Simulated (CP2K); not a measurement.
**CH2FNSi (SMILES FC1=N[SiH2]1) at AM1**

Aim: the vertical electron affinity of CH2FNSi at AM1, from 2 runs. 

Program for the calculation: CP2K 2026.2.

1 further run of the same task is left out (set aside as unsound or not needed).

## 1. Starting point

CH2FNSi: 6 atoms, total charge 0, spin state singlet. SMILES: `FC1=N[SiH2]1`. Geometry: relaxed at PBE0-D4/def2-TZVP.

Bond lengths: F1–C2 1.313 Å, C2–N3 1.261 Å, C2–Si4 1.766 Å, N3–Si4 1.801 Å, Si4–H5 1.477 Å, Si4–H6 1.477 Å. Angles: F1–C2–N3 128.8°, F1–C2–Si4 160.4°, N3–C2–Si4 70.8°, C2–N3–Si4 67.8°, C2–Si4–N3 41.4°, C2–Si4–H5 122.2°, C2–Si4–H6 122.2°, N3–Si4–H5 118.8°, N3–Si4–H6 118.8°, H5–Si4–H6 113.7°.

## 2. The energy at AM1

Contents of qs.inp:

```
&global
   project_name qs
   run_type ENERGY
   print_level MEDIUM
&end global

&force_eval
   method QUICKSTEP
   &dft
      &qs
         method AM1
         eps_default 1.0E-10
         &se
            &coulomb
               cutoff [angstrom] 50
               rc_range [angstrom] 0
            &end coulomb
            &exchange
               cutoff [angstrom] 50
               rc_range [angstrom] 0
            &end exchange
         &end se
      &end qs
      &poisson
         periodic NONE
         poisson_solver ANALYTIC
      &end poisson
      &scf
         scf_guess ATOMIC
         eps_scf 1.0E-06
         max_scf 150
         added_mos 4
         &diagonalization
            algorithm STANDARD
         &end diagonalization
         &mixing
            method DIRECT_P_MIXING
            alpha 0.4
         &end mixing
      &end scf
      &print
         &moments
            periodic F
            reference COM
            max_moment 1
         &end moments
         &mo ON
            energies T
            occupation_numbers T
            ndigits 6
            &each
               qs_scf 0
            &end each
            add_last NUMERIC
         &end mo
         &hirshfeld OFF
         &end hirshfeld
      &end print
   &end dft
   &subsys
      &cell
         abc 18.4 19.2 18.4
         periodic NONE
      &end cell
      &coord
         F      1.423100    -1.608300     0.851500
         C      0.513000    -0.815400     0.333600
         N     -0.624100    -1.110900    -0.124500
         Si    -0.284400     0.654600    -0.233900
         H      0.001700     1.243400    -1.557500
         H     -0.987300     1.572700     0.684600
      &end coord
      &topology
         &center_coordinates
         &end center_coordinates
      &end topology
   &end subsys
&end force_eval
```

On the command line:

```bash
OMP_NUM_THREADS=1 cp2k.psmp -i qs.inp -o qs.out
```

Output:

```text
CP2K| version string:                                       CP2K version 2026.2
[...]
 GLOBAL| Method name                                                        CP2K
[...]
 GLOBAL| Run type                                                         ENERGY
[...]
                             - Atoms:                                          6
[...]
                             - Spherical basis functions:                     18
[...]
 Number of electrons:                                                         22
[...]
     1 P_Mix/Diag. 0.40E+00    0.0     0.71104250       -29.5581603763 -2.96E+01
[...]
    19 DIIS/Diag.  0.65E-07    0.0     0.00000021       -34.1301593487 -1.71E-12
  *** SCF run converged in    19 steps ***
  Core-core repulsion energy [eV]:                           1205.15951271700510
  Core Hamiltonian energy [eV]:                             -1505.02678499047806
  Two-electron integral energy [eV]:                        -1257.72318969920502
  Electronic energy [eV]:                                   -2133.88837984008069
  Total energy [eV]:                                         -928.72886712307536
  Atomic reference energy [eV]:                               929.65744608758757
  Heat of formation [kcal/mol]:                                21.41354132342001
[...]
 SE_DIPOLE| Moment [Debye]         -0.64752276      -2.84634106       0.13221442
 SE_DIPOLE| Derivative [a.u.]       0.00000000       0.00000000       0.00000000
 ENERGY| Total FORCE_EVAL ( QS ) energy [hartree]            -34.130159348706108
[...]
```

Run time: 0.87 s. Hardware: 1 thread of Intel Xeon 6975P-C (Granite Rapids), shared host; peak memory 0.19 GiB.

## 3. The doublet anion

Contents of qs.inp:

```
&GLOBAL
  PROJECT_NAME qs
  RUN_TYPE ENERGY
  PRINT_LEVEL MEDIUM
&END

&FORCE_EVAL
  METHOD QUICKSTEP
  &DFT
    CHARGE -1
    MULTIPLICITY 2
    UKS T
    &QS
      METHOD AM1
      EPS_DEFAULT 1.0E-10
      &SE
        &COULOMB
          CUTOFF [angstrom] 50
          RC_RANGE [angstrom] 0
        &END
        &EXCHANGE
          CUTOFF [angstrom] 50
          RC_RANGE [angstrom] 0
        &END
      &END
    &END
    &POISSON
      PERIODIC NONE
      POISSON_SOLVER ANALYTIC
    &END
    &SCF
      SCF_GUESS ATOMIC
      EPS_SCF 1.0E-06
      MAX_SCF 150
      ADDED_MOS 4
      &DIAGONALIZATION
        ALGORITHM STANDARD
      &END
      &MIXING
        METHOD DIRECT_P_MIXING
        ALPHA 0.4
      &END
    &END
    &PRINT
      &MOMENTS
        PERIODIC F
        REFERENCE COM
        MAX_MOMENT 1
      &END
      &MO ON
        ENERGIES T
        OCCUPATION_NUMBERS T
        NDIGITS 6
        &EACH
          QS_SCF 0
        &END
        ADD_LAST NUMERIC
      &END
      &HIRSHFELD OFF
      &END
    &END
  &END
  &SUBSYS
    &CELL
      ABC [angstrom] 18.4 19.2 18.4
      PERIODIC NONE
    &END
    &COORD
      F      1.423100    -1.608300     0.851500
      C      0.513000    -0.815400     0.333600
      N     -0.624100    -1.110900    -0.124500
      Si    -0.284400     0.654600    -0.233900
      H      0.001700     1.243400    -1.557500
      H     -0.987300     1.572700     0.684600
    &END
    &TOPOLOGY
      &CENTER_COORDINATES
      &END
    &END
  &END
&END
```

On the command line:

```bash
OMP_NUM_THREADS=1 cp2k.psmp -i qs.inp -o qs.out
```

Output:

```text
CP2K| version string:                                       CP2K version 2026.2
[...]
 GLOBAL| Method name                                                        CP2K
[...]
 GLOBAL| Run type                                                         ENERGY
[...]
                             - Atoms:                                          6
[...]
                             - Spherical basis functions:                     18
[...]
 Number of electrons:                                                         12
[...]
     1 P_Mix/Diag. 0.40E+00    0.0     0.36587654       -29.8543455267 -2.99E+01
[...]
    31 DIIS/Diag.  0.20E-06    0.0     0.00000084       -34.1657865339  1.75E-12
  *** SCF run converged in    31 steps ***
  Core-core repulsion energy [eV]:                           1205.15951271700510
  Core Hamiltonian energy [eV]:                             -1542.12434736333330
  Two-electron integral energy [eV]:                        -1185.46699497742725
  Electronic energy [eV]:                                   -2134.85784485204704
  Total energy [eV]:                                         -929.69833213504182
  Atomic reference energy [eV]:                               929.65744608758757
  Heat of formation [kcal/mol]:                                -0.94285472767757
[...]
 SE_DIPOLE| Moment [Debye]         -1.16563480       0.71392137      -0.61899925
 SE_DIPOLE| Derivative [a.u.]       0.00000000       0.00000000       0.00000000
 ENERGY| Total FORCE_EVAL ( QS ) energy [hartree]            -34.165786533897311
[...]
```

Run time: 0.91 s. Hardware: 1 thread of Intel Xeon 6975P-C (Granite Rapids), shared host; peak memory 0.19 GiB.

## 4. Results

At AM1:

| quantity | value |
| --- | --- |
| singlet CH2FNSi: total energy | -34.13016 Eh |
| singlet CH2FNSi: dipole moment | 2.92 D |
| singlet CH2FNSi: HOMO energy | -9.98 eV |
| singlet CH2FNSi: LUMO energy | -0.69 eV |
| singlet CH2FNSi: HOMO–LUMO gap | 9.29 eV |
| singlet CH2FNSi: heat of formation | 21.4 kcal/mol |
| doublet anion: total energy | -34.16579 Eh |
| doublet anion: HOMO energy (highest over α and β) | -1.25 eV |
| doublet anion: LUMO energy (lowest over α and β) | 6.67 eV |
| doublet anion: heat of formation | -0.9 kcal/mol |
| vertical electron affinity (to the doublet anion) | 0.969 eV |

At fixed nuclei the extra electron is bound by 0.97 eV (93.5 kJ/mol). A minimal valence basis can't be trusted even for the sign of an electron affinity.
